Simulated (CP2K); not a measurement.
# PM3 run of CH2AlBrClI (SMILES [AlH2][C](Cl)(Br)I)

What is the energy difference between two shapes of CH2AlBrClI at PM3? 

Program for the calculation: CP2K 2026.2.

2 further runs of the same task are left out: 2 that didn't finish.

## (1) The system as given

CH2AlBrClI: 7 atoms, total charge 0, spin state singlet. SMILES: `[AlH2][C](Cl)(Br)I`. Geometry: a rough force-field guess.

Bond lengths: Al1–C2 1.961 Å, C2–Cl3 1.806 Å, C2–Br4 1.956 Å, C2–I5 2.139 Å, Al1–H6 1.674 Å, Al1–H7 1.569 Å. Angles: Al1–C2–Cl3 110.4°, Al1–C2–Br4 108.6°, Al1–C2–I5 110.0°, Cl3–C2–Br4 111.3°, Cl3–C2–I5 109.3°, Br4–C2–I5 107.2°, C2–Al1–H6 118.2°, C2–Al1–H7 123.2°, H6–Al1–H7 118.6°.

## (2) Energy and gradient at PM3

The input, gas.inp:

```
&GLOBAL
    PROJECT gas
    RUN_TYPE ENERGY_FORCE
    PRINT_LEVEL MEDIUM
&END GLOBAL

&FORCE_EVAL
    METHOD QUICKSTEP
    &DFT
        CHARGE 0
        MULTIPLICITY 1
        &QS
            METHOD PM3
            EPS_DEFAULT 1.0E-10
            &SE
                &COULOMB
                    CUTOFF [angstrom] 50
                    RC_RANGE [angstrom] 0
                &END COULOMB
                &EXCHANGE
                    CUTOFF [angstrom] 50
                    RC_RANGE [angstrom] 0
                &END EXCHANGE
            &END SE
        &END QS
        &POISSON
            PERIODIC NONE
            POISSON_SOLVER ANALYTIC
        &END POISSON
        &SCF
            SCF_GUESS ATOMIC
            EPS_SCF 1.0E-07
            MAX_SCF 100
            &DIAGONALIZATION
                ALGORITHM STANDARD
            &END DIAGONALIZATION
            &MIXING
                METHOD DIRECT_P_MIXING
                ALPHA 0.4
            &END MIXING
        &END SCF
        &PRINT
            &MOMENTS
                PERIODIC F
                REFERENCE COM
                MAX_MOMENT 1
            &END MOMENTS
            &MO ON
                ENERGIES T
                OCCUPATION_NUMBERS T
                NDIGITS 6
                &EACH
                    QS_SCF 0
                &END EACH
                ADD_LAST NUMERIC
            &END MO
            &HIRSHFELD OFF
            &END HIRSHFELD
        &END PRINT
    &END DFT
    &SUBSYS
        &CELL
            ABC [angstrom] 13.1 13.9 14.3
            PERIODIC NONE
        &END CELL
        &COORD
            Al    -0.513800     0.443400     0.936300
            C      0.305900    -0.382100    -0.642000
            Cl    -0.945800    -0.715700    -1.900700
            Br     1.211600    -2.024300    -0.087100
            I      1.796800     0.918800    -1.455600
            H     -1.322900     1.895700     0.738400
            H     -0.470700    -0.203700     2.364900
        &END COORD
        &TOPOLOGY
            &CENTER_COORDINATES
            &END CENTER_COORDINATES
        &END TOPOLOGY
    &END SUBSYS
    &PRINT
        &FORCES ON
        &END FORCES
    &END PRINT
&END FORCE_EVAL
```

Launch:

```console
$ OMP_NUM_THREADS=1 cp2k.psmp -i gas.inp -o gas.out
```

What it wrote:

```text
CP2K| version string:                                       CP2K version 2026.2
[...]
 GLOBAL| Method name                                                        CP2K
[...]
 GLOBAL| Run type                                                   ENERGY_FORCE
[...]
                             - Atoms:                                          7
[...]
                             - Spherical basis functions:                     22
[...]
 Number of electrons:                                                         30
[...]
     1 P_Mix/Diag. 0.40E+00    0.0     0.70991408       -39.2950589670 -3.93E+01
[...]
    28 DIIS/Diag.  0.39E-07    0.0     0.00000006       -42.4048215436 -4.97E-14
  *** SCF run converged in    28 steps ***
  Core-core repulsion energy [eV]:                           1716.33164131367130
  Core Hamiltonian energy [eV]:                             -1868.41997694998599
  Two-electron integral energy [eV]:                        -2003.61108151301573
  Electronic energy [eV]:                                   -2870.22551770649352
  Total energy [eV]:                                        -1153.89387639282245
  Atomic reference energy [eV]:                              1159.19167241736181
  Heat of formation [kcal/mol]:                               122.17008830704431
[...]
 SE_DIPOLE| Moment [Debye]          1.14992003      -0.42257555      -0.88754791
 SE_DIPOLE| Derivative [a.u.]       0.00000000       0.00000000       0.00000000
 ENERGY| Total FORCE_EVAL ( QS ) energy [hartree]            -42.404821543642463
 FORCES| Atomic forces [hartree/bohr]
 FORCES|   Atom     x               y               z               |f|
 FORCES|      1 -1.12088410E-02  1.54606893E-02 -1.74006620E-02   2.58351324E-02
 FORCES|      2  9.41507428E-03  1.61677801E-02 -1.95384614E-02   2.70516582E-02
 FORCES|      3  3.37384633E-02  9.15242724E-03  3.59675075E-02   5.01568781E-02
 FORCES|      4 -9.59969952E-03  1.64277714E-02 -1.18119991E-02   2.23952947E-02
 FORCES|      5 -3.46572383E-02 -3.36642219E-02  1.44358035E-02   5.04261482E-02
 FORCES|      6  1.47492269E-02 -2.87350152E-02  6.57746009E-03   3.29621567E-02
 FORCES|      7 -2.43698576E-03  5.19056912E-03 -8.22964862E-03   1.00303551E-02
 FORCES| Sum     1.11022302E-16  3.50414142E-16  5.55111512E-17
 FORCES| Total atomic force                                       3.71749258E-16
[...]
```

It took 0.88 s on 1 thread of Intel Xeon 6975P-C (Granite Rapids), shared host; peak memory 0.18 GiB.

## (3) The distorted shape at the same level

The input, gas.inp:

```
&GLOBAL
  PROJECT gas
  RUN_TYPE ENERGY_FORCE
  PRINT_LEVEL MEDIUM
&END GLOBAL

&FORCE_EVAL
  METHOD QS
  &DFT
    &QS
      METHOD PM3
      EPS_DEFAULT 1.0E-10
      &SE
        &COULOMB
          CUTOFF [angstrom] 50
          RC_RANGE [angstrom] 0
        &END COULOMB
        &EXCHANGE
          CUTOFF [angstrom] 50
          RC_RANGE [angstrom] 0
        &END EXCHANGE
      &END SE
    &END QS
    &POISSON
      PERIODIC NONE
      POISSON_SOLVER ANALYTIC
    &END POISSON
    &SCF
      SCF_GUESS ATOMIC
      EPS_SCF 1.0E-07
      MAX_SCF 100
      &DIAGONALIZATION
        ALGORITHM STANDARD
      &END DIAGONALIZATION
      &MIXING
        METHOD DIRECT_P_MIXING
        ALPHA 0.4
      &END MIXING
    &END SCF
    &PRINT
      &MOMENTS
        PERIODIC F
        REFERENCE COM
        MAX_MOMENT 1
      &END MOMENTS
      &MO ON
        ENERGIES T
        OCCUPATION_NUMBERS T
        NDIGITS 6
        &EACH
          QS_SCF 0
        &END EACH
        ADD_LAST NUMERIC
      &END MO
      &HIRSHFELD OFF
      &END HIRSHFELD
    &END PRINT
  &END DFT
  &SUBSYS
    &CELL
      ABC 13.2 13.9 14.2
      PERIODIC NONE
    &END CELL
    &COORD
      Al    -0.491343     0.419246     0.946168
      C      0.271881    -0.369556    -0.622428
      Cl    -0.972264    -0.742829    -1.885128
      Br     1.246565    -2.051768    -0.077520
      I      1.822213     0.887095    -1.455970
      H     -1.328792     1.874267     0.726196
      H     -0.459785    -0.201612     2.358556
    &END COORD
    &TOPOLOGY
      &CENTER_COORDINATES
      &END CENTER_COORDINATES
    &END TOPOLOGY
  &END SUBSYS
  &PRINT
    &FORCES ON
    &END FORCES
  &END PRINT
&END FORCE_EVAL
```

Launch:

```console
$ OMP_NUM_THREADS=1 cp2k.psmp -i gas.inp -o gas.out
```

What it wrote:

```text
CP2K| version string:                                       CP2K version 2026.2
[...]
 GLOBAL| Method name                                                        CP2K
[...]
 GLOBAL| Run type                                                   ENERGY_FORCE
[...]
                             - Atoms:                                          7
[...]
                             - Spherical basis functions:                     22
[...]
 Number of electrons:                                                         30
[...]
     1 P_Mix/Diag. 0.40E+00    0.0     0.70419893       -39.3068248031 -3.93E+01
[...]
    26 DIIS/Diag.  0.70E-07    0.0     0.00000009       -42.3990131592 -1.49E-13
  *** SCF run converged in    26 steps ***
  Core-core repulsion energy [eV]:                           1705.72013615238848
  Core Hamiltonian energy [eV]:                             -1869.34122891196057
  Two-electron integral energy [eV]:                        -1980.22945890653091
  Electronic energy [eV]:                                   -2859.45595836522580
  Total energy [eV]:                                        -1153.73582221283755
  Atomic reference energy [eV]:                              1159.19167241736181
  Heat of formation [kcal/mol]:                               125.81490457340063
[...]
 SE_DIPOLE| Moment [Debye]          1.25355279      -0.61400752      -0.82238323
 SE_DIPOLE| Derivative [a.u.]       0.00000000       0.00000000       0.00000000
 ENERGY| Total FORCE_EVAL ( QS ) energy [hartree]            -42.399013159150947
 FORCES| Atomic forces [hartree/bohr]
 FORCES|   Atom     x               y               z               |f|
 FORCES|      1 -1.73679279E-02  2.42703892E-02 -1.93413854E-02   3.55638286E-02
 FORCES|      2  2.30156935E-02 -1.22512900E-03 -2.46835702E-02   3.37713151E-02
 FORCES|      3  3.40674387E-02  1.05524397E-02  3.70483135E-02   5.14249151E-02
 FORCES|      4 -1.70509105E-02  2.73353627E-02 -1.43974377E-02   3.52879840E-02
 FORCES|      5 -3.74676901E-02 -3.24258092E-02  1.58750387E-02   5.20315073E-02
 FORCES|      6  1.67834057E-02 -3.09914375E-02  7.83869777E-03   3.61053610E-02
 FORCES|      7 -1.98000937E-03  2.48418415E-03 -2.33965670E-03   3.94532653E-03
 FORCES| Sum    -3.88578059E-16  5.62050406E-16  0.00000000E+00
 FORCES| Total atomic force                                       6.83296105E-16
[...]
```

Wall time 0.86 s (1 thread of Intel Xeon 6975P-C (Granite Rapids), shared host); peak memory 0.18 GiB.

## (4) What came out

Level: PM3.

| quantity | value |
| --- | --- |
| first shape: total energy | -42.40482 Eh |
| first shape: dipole moment | 1.51 D |
| first shape: HOMO energy | -9.51 eV |
| first shape: heat of formation at this unrelaxed shape | 122.2 kcal/mol |
| first shape: largest force on an atom | 2.593 eV/Å |
| distorted shape: total energy | -42.39901 Eh |
| distorted shape: dipole moment | 1.62 D |
| distorted shape: HOMO energy | -9.53 eV |
| distorted shape: heat of formation at this unrelaxed shape | 125.8 kcal/mol |
| distorted shape: largest force on an atom | 2.676 eV/Å |
| energy change with the atoms displaced | 0.158 eV |

What this shows: With the atoms displaced the energy rises by 0.16 eV (15.2 kJ/mol). The first shape isn't relaxed at this level, so the change isn't measured from a minimum. The largest force (first shape) is 2.59 eV/Å: the shape isn't a stationary point for this species at this level.
